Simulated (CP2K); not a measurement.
# CH4BNS (SMILES NB1CS1) at GFN2-xTB

Aim: the energy change on altering one bond length of CH4BNS at GFN2-xTB, from 2 runs. 

The results are computed with CP2K 2026.2.

5 further runs of the same task are left out: 1 that didn't finish, 4 set aside as unsound or not needed.

### 1 The structure to begin with

CH4BNS: 8 atoms, total charge 0, spin state singlet. As SMILES, `NB1CS1`. Geometry: relaxed at GFN2-xTB.

Bond lengths: N1–B2 1.375 Å, B2–C3 1.534 Å, B2–S4 1.761 Å, C3–S4 1.862 Å, N1–H5 1.006 Å, N1–H6 1.006 Å, C3–H7 1.083 Å, C3–H8 1.083 Å. Some angles: N1–B2–C3 149.2°, N1–B2–S4 142.4°, C3–B2–S4 68.4°, B2–C3–S4 61.6°, B2–S4–C3 50.0°, B2–N1–H5 123.3°, B2–N1–H6 123.5°, B2–C3–H7 122.6°, B2–C3–H8 122.7°, S4–C3–H7 112.4°.

### 2 A single-point energy at GFN2-xTB

Input file calc.inp:

```
&GLOBAL
   PROJECT calc
   RUN_TYPE ENERGY
   PRINT_LEVEL MEDIUM
&END GLOBAL
&FORCE_EVAL
   METHOD QS
   &DFT
      CHARGE 0
      MULTIPLICITY 1
      # Quickstep
      &QS
         METHOD XTB
         EPS_DEFAULT 1.0E-10
         &XTB
            GFN_TYPE TBLITE
            &TBLITE
               METHOD GFN2
            &END TBLITE
            CHECK_ATOMIC_CHARGES F
         &END XTB
      &END QS
      # no periodic images
      &POISSON
         PERIODIC NONE
         POISSON_SOLVER ANALYTIC
      &END POISSON
      # self-consistent field
      &SCF
         SCF_GUESS ATOMIC
         EPS_SCF 1.0E-06
         MAX_SCF 150
         ADDED_MOS 2
         &DIAGONALIZATION
            ALGORITHM STANDARD
         &END DIAGONALIZATION
         &MIXING
            METHOD DIRECT_P_MIXING
            ALPHA 0.4
         &END MIXING
      &END SCF
      &PRINT
         &MOMENTS
            PERIODIC F
            REFERENCE COM
            MAX_MOMENT 1
         &END MOMENTS
         &MO ON
            ENERGIES T
            OCCUPATION_NUMBERS T
            NDIGITS 6
            &EACH
               QS_SCF 0
            &END EACH
            ADD_LAST NUMERIC
         &END MO
         &HIRSHFELD OFF
         &END HIRSHFELD
      &END PRINT
   &END DFT
   # structure
   &SUBSYS
      &CELL
         ABC [angstrom] 18.8 19.7 18.4
         PERIODIC NONE
      &END CELL
      &COORD
         N     -0.525890     1.414460    -0.172640
         B     -0.183840     0.083680    -0.213700
         C      0.594120    -1.095900     0.384070
         S     -0.453850    -1.398360    -1.124780
         H     -1.144640     1.845830    -0.838110
         H     -0.181080     2.054450     0.522150
         H      1.648380    -1.256290     0.194050
         H      0.246810    -1.647860     1.248940
      &END COORD
      &TOPOLOGY
         &CENTER_COORDINATES
         &END CENTER_COORDINATES
      &END TOPOLOGY
   &END SUBSYS
&END FORCE_EVAL
```

The run is started by

```sh
OMP_NUM_THREADS=1 cp2k.psmp calc.inp > calc.out
```

Output:

```text
CP2K| version string:                                       CP2K version 2026.2
[...]
 GLOBAL| Method name                                                        CP2K
[...]
 GLOBAL| Run type                                                         ENERGY
[...]
                             - Atoms:                                          8
[...]
                             - Spherical basis functions:                     25
[...]
 Number of electrons:                                                         22
[...]
  *** SCF run converged in    15 steps ***
[...]
  Fermi energy:                                                -0.21960750580434
[...]
 TB_DIPOLE| Moment [Debye]          0.09406270       3.29142559       1.34603856
 TB_DIPOLE| Derivative [a.u.]       0.00000000       0.00000000       0.00000000
[...]
 ENERGY| Total FORCE_EVAL ( QS ) energy [hartree]            -11.586612335701796
[...]
```

Wall time 0.9 s (1 thread of Intel Xeon 6975P-C (Granite Rapids), shared host); peak memory 0.19 GiB.

### 3 The distorted shape at the same level

Input file molecule.inp:

```
&GLOBAL
  PROJECT_NAME molecule
  RUN_TYPE ENERGY
  PRINT_LEVEL MEDIUM
&END
&FORCE_EVAL
  METHOD Quickstep
  &DFT
    &QS
      METHOD XTB
      EPS_DEFAULT 1.0E-10
      &XTB
        GFN_TYPE TBLITE
        &TBLITE
          METHOD GFN2
        &END
        CHECK_ATOMIC_CHARGES F
      &END
    &END
    &POISSON
      PERIODIC NONE
      POISSON_SOLVER ANALYTIC
    &END
    &SCF
      SCF_GUESS ATOMIC
      EPS_SCF 1.0E-06
      MAX_SCF 150
      ADDED_MOS 2
      &DIAGONALIZATION
        ALGORITHM STANDARD
      &END
      &MIXING
        METHOD DIRECT_P_MIXING
        ALPHA 0.4
      &END
    &END
    &PRINT
      &MOMENTS
        PERIODIC F
        REFERENCE COM
        MAX_MOMENT 1
      &END
      &MO ON
        ENERGIES T
        OCCUPATION_NUMBERS T
        NDIGITS 6
        &EACH
          QS_SCF 0
        &END
        ADD_LAST NUMERIC
      &END
      &HIRSHFELD OFF
      &END
    &END
  &END
  ! atoms, cell and kinds
  &SUBSYS
    &CELL
      ABC 18.7 19.7 18.4
      PERIODIC NONE
    &END
    &COORD
      N     -0.587757     1.457591    -0.239178
      B     -0.245707     0.126811    -0.280238
      C      0.532253    -1.052769     0.317532
      S     -0.515717    -1.355229    -1.191318
      H     -1.144640     1.845830    -0.838110
      H     -0.242947     2.097581     0.455612
      H      1.586513    -1.213159     0.127512
      H      0.184943    -1.604729     1.182402
    &END
    &TOPOLOGY
      &CENTER_COORDINATES
      &END
    &END
  &END
&END
```

The run is started by

```sh
OMP_NUM_THREADS=1 cp2k.psmp -i molecule.inp -o molecule.out
```

Output:

```text
CP2K| version string:                                       CP2K version 2026.2
[...]
 GLOBAL| Method name                                                        CP2K
[...]
 GLOBAL| Run type                                                         ENERGY
[...]
                             - Atoms:                                          8
[...]
                             - Spherical basis functions:                     25
[...]
 Number of electrons:                                                         22
[...]
  *** SCF run converged in    15 steps ***
[...]
  Fermi energy:                                                -0.22032374249126
[...]
 TB_DIPOLE| Moment [Debye]          0.11104113       3.26328542       1.35824533
 TB_DIPOLE| Derivative [a.u.]       0.00000000       0.00000000       0.00000000
[...]
 ENERGY| Total FORCE_EVAL ( QS ) energy [hartree]            -11.576284887312086
[...]
```

Wall time 0.9 s (1 thread of Intel Xeon 6975P-C (Granite Rapids), shared host); peak memory 0.19 GiB.

### 4 Outcome

Level: GFN2-xTB.

| quantity | value |
| --- | --- |
| first shape: total energy | -11.58661 Eh |
| first shape: dipole moment (from atomic charges alone) | 3.56 D |
| first shape: HOMO energy | -9.67 eV |
| first shape: LUMO energy | -5.07 eV |
| first shape: HOMO–LUMO gap | 4.60 eV |
| distorted shape: total energy | -11.57628 Eh |
| distorted shape: dipole moment (from atomic charges alone) | 3.54 D |
| distorted shape: HOMO energy | -9.68 eV |
| distorted shape: LUMO energy | -5.08 eV |
| distorted shape: HOMO–LUMO gap | 4.60 eV |
| energy change with the N1–H5 bond shortened from 1.006 to 0.905 Å | 0.281 eV |

With the N1–H5 bond shortened from 1.006 to 0.905 Å the energy rises by 0.28 eV (27.1 kJ/mol). The dipole (first shape) comes from point charges on the atoms alone, without atomic dipoles, so it is partial. The dipole (distorted shape) comes from point charges on the atoms alone, without atomic dipoles, so it is partial.
